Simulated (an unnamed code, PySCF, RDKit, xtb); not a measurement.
**GaPO2: a search for the lowest isomer**

Given the formula GaPO2 and nothing else, which arrangement of the atoms is the most stable in the gas at 200 K, and what are its properties?

Plan: many cheap relaxations first (GFN2-xTB), then density-functional screening, relaxation at r2SCAN-D4/def2-SVP, vibrations and a final energy. The numbers are computed, not measured.

3 further runs of the same task are left out: 3 set aside as unsound or not needed.

**1. Candidates**

All bonding patterns within simple valence rules are listed by program: one Lewis structure each, at most two rings and one unusual centre or charged pair. O–O, O–halogen and N–halogen bonds and N–N–N chains are not drawn. That gives 6 candidates.

```csv
label,SMILES,spin
c100,O=P[O][Ga],singlet
c172,O=[P](=O)[Ga],singlet
c535,O=[P][Ga+][O-],singlet
c712,[O]1[P]2[O][Ga]12,singlet
c894,O=P[O][Ga],triplet
c927,O=[P](=O)[Ga],triplet
```

Candidates are built by distance geometry, with a force field where one applies, in up to four conformers (letters a to d). 16 starts with atoms placed at random are added, to find patterns that the rules miss.

**2. Cheap relaxation of all starts**

All 26 starts are relaxed the same way. One of them, c405 (atoms placed at random), in full:

File start.xyz:

```xyz
4
c405
Ga    -1.224040     0.323570    -0.320320
O     -0.918400    -0.551790     1.319500
O      1.287330     1.132500    -0.108050
P      1.489920    -0.799040    -0.403600
```

Command:

```sh
$ xtb start.xyz --gfn 2 --opt
```

The log of the run, shortened:

```text
* xtb version 6.7.1
[...]
          :  # basis functions                  28          :
[...]
          :  # electrons                        20          :
[...]
          :  Hamiltonian                  GFN2-xTB          :
[...]
          :  net charge                          0          :
          :  unpaired electrons                  0          :
[...]
   *** convergence criteria satisfied after 58 iterations ***
[...]
   *** GEOMETRY OPTIMIZATION CONVERGED AFTER 31 ITERATIONS ***
[...]
   *** convergence criteria satisfied after 3 iterations ***
[...]
         ::                     SUMMARY                     ::
         :::::::::::::::::::::::::::::::::::::::::::::::::::::
         :: total energy             -11.990634157442 Eh    ::
         :: gradient norm              0.000826602351 Eh/a0 ::
         :: HOMO-LUMO gap              3.349385019024 eV    ::
         ::.................................................::
         :: SCC energy               -12.034148855544 Eh    ::
         :: -> isotropic ES            0.060329773315 Eh    ::
         :: -> anisotropic ES          0.004781669087 Eh    ::
         :: -> anisotropic XC          0.002567024370 Eh    ::
         :: -> dispersion             -0.002931100277 Eh    ::
         :: repulsion energy           0.043514698102 Eh    ::
         :: add. restraining           0.000000000000 Eh    ::
         :: total charge               0.000000000000 e     ::
         :::::::::::::::::::::::::::::::::::::::::::::::::::::
[...]
        10        2.0000           -0.3939659             -10.7204 (HOMO)
        11                         -0.2708783              -7.3710 (LUMO)
[...]
     #   Z          covCN         q      C6AA      α(0)
     1  31 Ga       0.797     0.404   318.279    45.636
     2   8 O        1.560    -0.462    22.162     6.352
     3   8 O        0.808    -0.309    19.968     5.990
     4  15 P        1.660     0.368   162.884    24.078
[...]
     #   Z sym  total        # sym  WBO       # sym  WBO       # sym  WBO
 ---------------------------------------------------------------------------
     1  31 Ga   1.085 --     2 O    0.963
     2   8 O    2.352 --     4 P    1.281     1 Ga   0.963     3 O    0.108
     3   8 O    2.361 --     4 P    2.217     2 O    0.108
     4  15 P    3.583 --     3 O    2.217     2 O    1.281
 ---------------------------------------------------------------------------
[...]
molecular dipole:
                 x           y           z       tot (Debye)
 q only:       -1.344      -0.832      -0.194
   full:       -1.733      -0.828      -0.194       4.906
molecular quadrupole (traceless):
[...]
          | TOTAL ENERGY              -11.990634157442 Eh   |
          | GRADIENT NORM               0.000826602351 Eh/α |
          | HOMO-LUMO GAP               3.349385019024 eV   |
           -------------------------------------------------
[...]
```

**3. The minima found**

26 of the 26 relaxations converged; 19 ended on a minimum already found. 7 distinct structures remain:

```csv
label,start,SMILES after,spin,energy (kcal/mol),note
c350,random and drawn,[O]1[P][O][Ga]1 ‡,singlet,0.0,
c100a,drawn and random,O=P[O][Ga],singlet,0.4,
c927b,drawn,[O]1[P][O][Ga]1 ‡,triplet,68.3,bonds changed
c894a,drawn,O=P[O][Ga],triplet,79.5,
c535c,drawn and random,[O][P][Ga][O] ‡,singlet,81.7,
c771,random,[O+]#P.[O+]#[Ga-2],singlet,97.0,fell apart
c782,random,[Ga][P]1[O][O]1 ‡,singlet,107.6,
```

‡ marks the bonded skeleton alone, with all bonds drawn single: no Lewis structure was assigned that passes a check against the bond lengths.

GFN2-xTB has no spin polarisation, so it can't rank spin states and is rough for open shells.

**4. Single points on the low minima**

A choice of the minima (the low ones first, few conformers of a pattern, up to a cap) and the lowest that fell apart get a single point at r2SCAN-D4/def2-SVP on the tight-binding geometry, and one at HF/STO-3G for comparison. The lowest singlets are also tried as triplets at the same geometry (label ending in t). The first, c350:

File input.yaml:

```yaml
crystal:
  periodic: [false, false, false]
  atoms:
    - {symbol: Ga, position_ang: [-1.962642, -0.343538, 0.341417]}
    - {symbol: O, position_ang: [-0.324542, -1.653366, 1.070358]}
    - {symbol: O, position_ang: [-0.050423, -0.139574, -0.767289]}
    - {symbol: P, position_ang: [0.705526, -1.173762, 0.056615]}
basis:
  gaussian: {orbitals: def2-SVP}
hamiltonian: {xc: {name: r2SCAN}, dispersion: d4}
scf: {lower_state_search: "off"}
magnetization: {spin_polarized: false}
output: {orbitals: {seedname: orbitals}}
```

Command:

```sh
$ dft run input.yaml --threads 1 --pin off --max-ram 2610MiB --events-out events.jsonl --progress --plain --runs-dir runs
```

The log of the run, shortened:

```text
Warning: RAYON_NUM_THREADS=1 ignored (pool sized by the plan → 1); use --threads N
Functional definition: r2SCAN
  name "r2SCAN"
[...]
848 factors; their error is unknown
[...]
mean field -65746.83610376 eV, -2416.1516620071 hartree, gradient 4.5e-6 eV, S^2 0.000000; 0 other end points of the search recorded, 0 dependent functions left out
reference -65746.83611327 eV, -2416.1516623567 hartree; 31, 31 occupied and 47, 47 virtual orbitals, 848 factors
Total energy: -65746.86003646 eV, -2416.1525415175 hartree
Checks for a lower state left out: stability, starts, cluster_reference, orbital_swaps, neighbouring_geometries, increment
```

Wall time 1.3 s (1 thread of Intel Xeon Platinum 8375C at 2.90GHz (Ice Lake), shared host).

Relative energies in kcal/mol, each column from its lowest structure that stays in one piece:

| label | SMILES | spin | GFN2-xTB | HF/STO-3G | r2SCAN-D4/def2-SVP |
| --- | --- | --- | --- | --- | --- |
| c350 | [O]1[P][O][Ga]1 ‡ | singlet | 0.0 | 126.0 | 0.0 |
| c100a | O=P[O][Ga] | singlet | 0.4 | 121.5 | 4.2 |
| c927b | [O]1[P][O][Ga]1 ‡ | triplet | 68.3 | 0.0 | 41.9 |
| c350t | [O]1[P][O][Ga]1 ‡ | triplet | – | – | 62.5 |
| c894a | O=P[O][Ga] | triplet | 79.5 | 25.2 | 65.5 |
| c771 | [O+]#P.[O+]#[Ga-2] | singlet | 97.0 | 225.0 | 121.1 |

‡ marks the bonded skeleton alone, with all bonds drawn single: no Lewis structure was assigned that passes a check against the bond lengths.

**5. Patterns that tight binding lost**

Some ordinary bonding patterns rearranged or fell apart under GFN2-xTB. Their starts are relaxed at r2SCAN-D4/def2-SVP instead (label ending in r). The first, c712ar:

File input.yaml:

```yaml
crystal:
  periodic: [false, false, false]
  atoms:
    - symbol: Ga
      position_ang: [-2.590823, 0.718803, 0.724499]
    - symbol: O
      position_ang: [-4.459654, 0.838909, -0.249199]
    - symbol: O
      position_ang: [-2.932932, -1.126345, 1.496857]
    - symbol: P
      position_ang: [-4.368515, -0.623091, 0.772374]
basis:
  gaussian: {orbitals: def2-SVP}
hamiltonian: {xc: {name: r2SCAN}, dispersion: d4}
scf: {lower_state_search: off}
relax: {f_tol: 0.01}
output: {orbitals: {seedname: orbitals}}
```

Command:

```sh
$ dft run input.yaml --threads 1 --pin off --max-ram 2610MiB --events-out events.jsonl --progress --plain --runs-dir runs
```

The log of the run, shortened:

```text
Warning: RAYON_NUM_THREADS=1 ignored (pool sized by the plan → 1); use --threads N
[...]
Functional definition: r2SCAN
  name "r2SCAN"
[...]
848 factors; their error is unknown
[...]
mean field -65744.04664132 eV, -2416.0491511533 hartree, gradient 1.8e-6 eV, S^2 0.000000; 0 other end points of the search recorded, 0 dependent functions left out
[...]
reference -65744.04665048 eV, -2416.0491514896 hartree; 31, 31 occupied and 47, 47 virtual orbitals, 848 factors
relax step   1: F+E_penalty+E_count = -65744.06979078 eV  Δ(F+E_penalty+E_count) = +0.000e0 eV  max|allowed force component| = 4.494e0 eV/Å  Δτ_max = 0.0000 Å  (18 SCF iters, accepted)
[...]
relax step   7: F+E_penalty+E_count = -65746.92880314 eV  Δ(F+E_penalty+E_count) = -5.176e-3 eV  max|allowed force component| = 1.991e-2 eV/Å  Δτ_max = 0.0306 Å  (21 SCF iters, accepted)
[...]
relax step   8: F+E_penalty+E_count = -65746.92883528 eV  Δ(F+E_penalty+E_count) = -3.214e-5 eV  max|allowed force component| = 8.969e-4 eV/Å  Δτ_max = 0.0026 Å  (20 SCF iters, accepted)
Total energy: -65746.92884472 eV, -2416.1550701746 hartree
Atom 0 at    -2.335795     0.915091     0.684004 Å, force    -0.000080     0.000020    -0.000297 eV/Å
Atom 1 at    -4.364552     0.620311    -0.011973 Å, force     0.000150     0.000311     0.000252 eV/Å
Atom 2 at    -3.139530    -0.968599     1.384523 Å, force    -0.000897     0.000126    -0.000088 eV/Å
Atom 3 at    -4.512047    -0.758527     0.687976 Å, force     0.000827    -0.000457     0.000133 eV/Å
Dipole moment:     0.022994     0.017575     0.000099 e Å
Checks for a lower state left out: stability, starts, cluster_reference, orbital_swaps, neighbouring_geometries, increment
```

Wall time 15 s (1 thread of Intel Xeon Platinum 8375C at 2.90GHz (Ice Lake), shared host).

Energies at r2SCAN-D4/def2-SVP after that relaxation, from the lowest structure of the screen (which was not relaxed at this level):

```
 label             SMILES     spin  energy (kcal/mol)
c712ar  [O]1[P][O][Ga]1 ‡  singlet               -1.6
```

‡ marks the bonded skeleton alone, with all bonds drawn single: no Lewis structure was assigned that passes a check against the bond lengths.

**6. Third filter: density-functional geometries**

3 candidates are relaxed at r2SCAN-D4/def2-SVP (chosen among the lowest in one piece). The first, c712ar:

File input.yaml:

```yaml
crystal:
  periodic: [false, false, false]
  atoms:
    - {symbol: Ga, position_ang: [-2.335795, 0.915091, 0.684004]}
    - {symbol: O, position_ang: [-4.364552, 0.620311, -0.011973]}
    - {symbol: O, position_ang: [-3.139530, -0.968599, 1.384523]}
    - {symbol: P, position_ang: [-4.512047, -0.758527, 0.687976]}
basis:
  gaussian:
    orbitals: def2-SVP
hamiltonian:
  xc: r2scan
  dispersion: d4
scf:
  lower_state_search: off
relax:
  f_tol: 0.003
```

Command:

```sh
$ dft run input.yaml --threads 1 --pin off --max-ram 2610MiB --events-out events.jsonl --progress --plain --runs-dir runs
```

The log of the run, shortened:

```text
Warning: RAYON_NUM_THREADS=1 ignored (pool sized by the plan → 1); use --threads N
[...]
Functional definition: r2SCAN
  name "r2SCAN"
[...]
848 factors; their error is unknown
[...]
mean field -65746.90509678 eV, -2416.1541974539 hartree, gradient 1.9e-6 eV, S^2 0.000000; 0 other end points of the search recorded, 0 dependent functions left out
[...]
reference -65746.90510623 eV, -2416.1541978009 hartree; 31, 31 occupied and 47, 47 virtual orbitals, 848 factors
relax step   1: F+E_penalty+E_count = -65746.92883548 eV  Δ(F+E_penalty+E_count) = +0.000e0 eV  max|allowed force component| = 7.392e-4 eV/Å  Δτ_max = 0.0000 Å  (16 SCF iters, accepted)
Total energy: -65746.92884492 eV, -2416.1550701819 hartree
Atom 0 at    -2.335795     0.915091     0.684004 Å, force    -0.000131     0.000052    -0.000317 eV/Å
Atom 1 at    -4.364552     0.620311    -0.011973 Å, force     0.000217     0.000270     0.000276 eV/Å
Atom 2 at    -3.139530    -0.968599     1.384523 Å, force    -0.000739     0.000060    -0.000012 eV/Å
Atom 3 at    -4.512047    -0.758527     0.687976 Å, force     0.000653    -0.000382     0.000053 eV/Å
Dipole moment:     0.022993     0.017575     0.000099 e Å
Checks for a lower state left out: stability, starts, cluster_reference, orbital_swaps, neighbouring_geometries, increment
```

Wall time 1.9 s (1 thread of Intel Xeon Platinum 8375C at 2.90GHz (Ice Lake), shared host).

After the run. Bond lengths: Ga1–O2 2.165 Å, Ga1–O3 2.164 Å, O2–P4 1.553 Å, O3–P4 1.553 Å. Angles: Ga1–O2–P4 93.7°, O2–Ga1–O3 68.8°, Ga1–O3–P4 93.7°, O2–P4–O3 103.8°.

**7. The relaxed candidates**

```csv
label,spin,r2SCAN-D4/def2-SVP (kcal/mol),"r2SCAN-D4/def2-SVP, relaxed (kcal/mol)",time,note
c100a,singlet,4.2,0.0,32 s,same minimum as c712ar
c350,singlet,0.0,0.0,10 s,same minimum as c712ar
c712ar,singlet,-1.6,0.0,1.9 s,
```

c100a: Bond lengths: Ga1–O2 2.165 Å, Ga1–O3 2.165 Å, O2–P4 1.553 Å, O3–P4 1.553 Å. Angles: Ga1–O2–P4 93.7°, O2–Ga1–O3 68.7°, Ga1–O3–P4 93.7°, O2–P4–O3 103.8°.

c350: Bond lengths: Ga1–O2 2.165 Å, Ga1–O3 2.165 Å, O2–P4 1.553 Å, O3–P4 1.553 Å. Angles: Ga1–O2–P4 93.7°, O2–Ga1–O3 68.8°, Ga1–O3–P4 93.7°, O2–P4–O3 103.8°.

c712ar: Bond lengths: Ga1–O2 2.165 Å, Ga1–O3 2.164 Å, O2–P4 1.553 Å, O3–P4 1.553 Å. Angles: Ga1–O2–P4 93.7°, O2–Ga1–O3 68.8°, Ga1–O3–P4 93.7°, O2–P4–O3 103.8°.

**8. Harmonic analysis of the finalists**

The lowest few in one piece go on as finalists. Harmonic vibrations at r2SCAN-D4/def2-SVP test each finalist and give the zero-point energy and the thermal terms. The first, c712ar:

File input.yaml:

```yaml
crystal:
  periodic: [false, false, false]
  atoms:
    - symbol: Ga
      position_ang: [-2.335795, 0.915091, 0.684004]
    - symbol: O
      position_ang: [-4.364552, 0.620311, -0.011973]
    - symbol: O
      position_ang: [-3.139530, -0.968599, 1.384523]
    - symbol: P
      position_ang: [-4.512047, -0.758527, 0.687976]
basis:
  gaussian: {orbitals: def2-SVP}
scf: {lower_state_search: "off"}
magnetization: {spin_polarized: false}
hamiltonian: {xc: r2scan, dispersion: d4}
phonons: {}
```

Command:

```sh
$ dft run input.yaml --threads 1 --pin off --max-ram 2610MiB --events-out events.jsonl --progress --plain --runs-dir runs
```

The log of the run, shortened:

```text
Warning: RAYON_NUM_THREADS=1 ignored (pool sized by the plan → 1); use --threads N
Functional definition: r2SCAN
  name "r2SCAN"
[...]
848 factors; their error is unknown
[...]
mean field -65746.90509678 eV, -2416.1541974539 hartree, gradient 1.9e-6 eV, S^2 0.000000; 0 other end points of the search recorded, 0 dependent functions left out
[...]
reference -65746.90510623 eV, -2416.1541978009 hartree; 31, 31 occupied and 47, 47 virtual orbitals, 848 factors
[...]
848 factors; their error is unknown
mean field -65746.90507146 eV, -2416.1541965234 hartree, gradient 2.0e-6 eV, S^2 0.000000; 0 other end points of the search recorded, 0 dependent functions left out
[...]
reference -65746.90508091 eV, -2416.1541968704 hartree; 31, 31 occupied and 47, 47 virtual orbitals, 848 factors
[...]
848 factors; their error is unknown
[...]
848 factors; their error is unknown
mean field -65746.90504539 eV, -2416.1541955652 hartree, gradient 1.3e-6 eV, S^2 0.000000; 0 other end points of the search recorded, 0 dependent functions left out
[...]
reference -65746.90505483 eV, -2416.1541959122 hartree; 31, 31 occupied and 47, 47 virtual orbitals, 848 factors
Total energy: -65746.92884492 eV, -2416.1550701819 hartree
Atom 0 at    -2.335795     0.915091     0.684004 Å, force    -0.000131     0.000052    -0.000317 eV/Å
Atom 1 at    -4.364552     0.620311    -0.011973 Å, force     0.000217     0.000270     0.000276 eV/Å
Atom 2 at    -3.139530    -0.968599     1.384523 Å, force    -0.000739     0.000060    -0.000012 eV/Å
Atom 3 at    -4.512047    -0.758527     0.687976 Å, force     0.000653    -0.000382     0.000053 eV/Å
Dipole moment:     0.022993     0.017575     0.000099 e Å
Vibrations: 152.12 152.76 288.10 548.23 1035.99 1046.46 cm⁻¹, zero-point energy 0.199840 eV
Checks for a lower state left out: stability, starts, cluster_reference, orbital_swaps, neighbouring_geometries, increment
```

It took 37 s on 1 thread of Intel Xeon Platinum 8375C at 2.90GHz (Ice Lake), shared host.

**9. Zero-point energy and free-energy terms**

At 200 K and 1 atm, ideal gas, rigid rotor and harmonic oscillator:

```
 label             SMILES     spin  point group  lowest mode (cm⁻¹)  zero-point (kcal/mol)  G − E (kcal/mol)
c712ar  [O]1[P][O][Ga]1 ‡  singlet          C2v                 152                    4.6              -6.6
```

‡ marks the bonded skeleton alone, with all bonds drawn single: no Lewis structure was assigned that passes a check against the bond lengths.

**10. Energies at the top level**

Each finalist gets a single point at CCSD(T)/def2-TZVPP.

c712ar, CCSD(T)/def2-TZVPP:

File input.yaml:

```yaml
crystal:
  periodic: [false, false, false]
  atoms:
    - {symbol: Ga, position_ang: [-2.335795, 0.915091, 0.684004]}
    - {symbol: O, position_ang: [-4.364552, 0.620311, -0.011973]}
    - {symbol: O, position_ang: [-3.139530, -0.968599, 1.384523]}
    - {symbol: P, position_ang: [-4.512047, -0.758527, 0.687976]}
basis:
  gaussian: {orbitals: def2-TZVPP}
total_charge: 0
correlation: {method: ccsd_t, frozen_orbitals: {O: 1, Ga: 9, P: 5}}
```

Command:

```sh
$ dft run input.yaml --threads 1 --pin off --max-ram 2610MiB --events-out events.jsonl --progress --plain --runs-dir runs
```

The log of the run, shortened:

```text
Warning: RAYON_NUM_THREADS=1 ignored (pool sized by the plan → 1); use --threads N
Functional definition: HF
  name "HF"
[...]
993 factors; integrals over basis functions are off by at most 4.8e-4 eV
[...]
mean field -65685.15332323 eV, -2413.8848616327 hartree, gradient 5.8e-6 eV, S^2 0.000000; 0 other end points of the search recorded, 0 dependent functions left out
16 core orbitals not correlated: weight in the atoms' cores, before any rotation towards them, 1.000 or more for the frozen orbitals, at most 0.000 for the correlated occupied ones
reference -65685.15332323 eV, -2413.8848616327 hartree; 15, 15 occupied and 121, 121 virtual orbitals, 993 factors
second order -22.09474916 eV of doubles, -0.00000000 eV of singles
cycle   1  -21.00053260 eV  change     1.1e0 eV  update   1.6e-1
[...]
cycle  10  -21.97688329 eV  change    1.7e-5 eV  update   9.6e-6
perturbative correction -1.08992374 eV, -0.0400539588 hartree
Total energy: -65708.22013026 eV, -2414.7325511560 hartree
```

It took 39 s on 1 thread of Intel Xeon Platinum 8375C at 2.90GHz (Ice Lake), shared host; peak memory 1 GiB.

**11. The ranking**

Energies in kcal/mol from c712ar; G adds the thermal terms to the CCSD(T)/def2-TZVPP energy. The columns left of the relaxed level are at the tight-binding geometries, except for labels with r, relaxed at the screening level.

```csv
label,SMILES,spin,r2SCAN-D4/def2-SVP,"r2SCAN-D4/def2-SVP, relaxed",HF/def2-TZVPP,MP2/def2-TZVPP,CCSD(T)/def2-TZVPP,G,share at equilibrium,T1
c712ar,[O]1[P][O][Ga]1 ‡,singlet,0.0,0.0,0.0,0.0,0.0,0.0,100.0 %,0.019
```

‡ marks the bonded skeleton alone, with all bonds drawn single: no Lewis structure was assigned that passes a check against the bond lengths.

Lowest found: c712ar, `[O]1[P][O][Ga]1` ‡, a singlet of point group C2v. Bond lengths: Ga1–O2 2.165 Å, Ga1–O3 2.164 Å, O2–P4 1.553 Å, O3–P4 1.553 Å. Angles: Ga1–O2–P4 93.7°, O2–Ga1–O3 68.8°, Ga1–O3–P4 93.7°, O2–P4–O3 103.8°.

```xyz
4

Ga   -2.3358    0.9151    0.6840
O    -4.3646    0.6203   -0.0120
O    -3.1395   -0.9686    1.3845
P    -4.5120   -0.7585    0.6880
```

‡ marks the bonded skeleton alone, with all bonds drawn single: no Lewis structure was assigned that passes a check against the bond lengths.

**12. Density, orbitals and dipole (PBE0/def2-TZVPD)**

input.yaml: that of step 10 with these lines changed.

```diff
@@ -8,4 +8,5 @@
 basis:
-  gaussian: {orbitals: def2-TZVPP}
-total_charge: 0
-correlation: {method: ccsd_t, frozen_orbitals: {O: 1, Ga: 9, P: 5}}
+  gaussian: {orbitals: def2-TZVPD}
+output: {forces: true, orbitals: {seedname: orbitals}}
+hamiltonian: {xc: {name: PBE0}}
+magnetization: {spin_polarized: false}
```

Command:

```sh
$ dft run input.yaml --threads 1 --pin off --max-ram 2610MiB --events-out events.jsonl --progress --plain --runs-dir runs
```

The log of the run, shortened:

```text
Warning: RAYON_NUM_THREADS=1 ignored (pool sized by the plan → 1); use --threads N
Functional definition: PBE0
  name "PBE0"
[...]
1084 factors; their error is unknown
[...]
mean field -65750.59186974 eV, -2416.2896838611 hartree, gradient 2.1e-5 eV, S^2 0.000000; 0 other end points of the search recorded, 0 dependent functions left out
[...]
reference -65750.59190348 eV, -2416.2896851011 hartree; 31, 31 occupied and 146, 146 virtual orbitals, 1084 factors
Total energy: -65750.59190348 eV, -2416.2896851011 hartree
Atom 0 at    -2.335795     0.915091     0.684004 Å, force    -0.028038    -0.021439    -0.000264 eV/Å
Atom 1 at    -4.364552     0.620311    -0.011973 Å, force    -0.246987    -1.212692     0.566372 eV/Å
Atom 2 at    -3.139530    -0.968599     1.384523 Å, force    -1.237935     0.071472    -0.562654 eV/Å
Atom 3 at    -4.512047    -0.758527     0.687976 Å, force     1.512960     1.162658    -0.003454 eV/Å
Dipole moment:     0.059391     0.045550     0.000060 e Å
```

It took 6.9 s on 1 thread of Intel Xeon Platinum 8375C at 2.90GHz (Ice Lake), shared host.

[end of part 1 of 2]
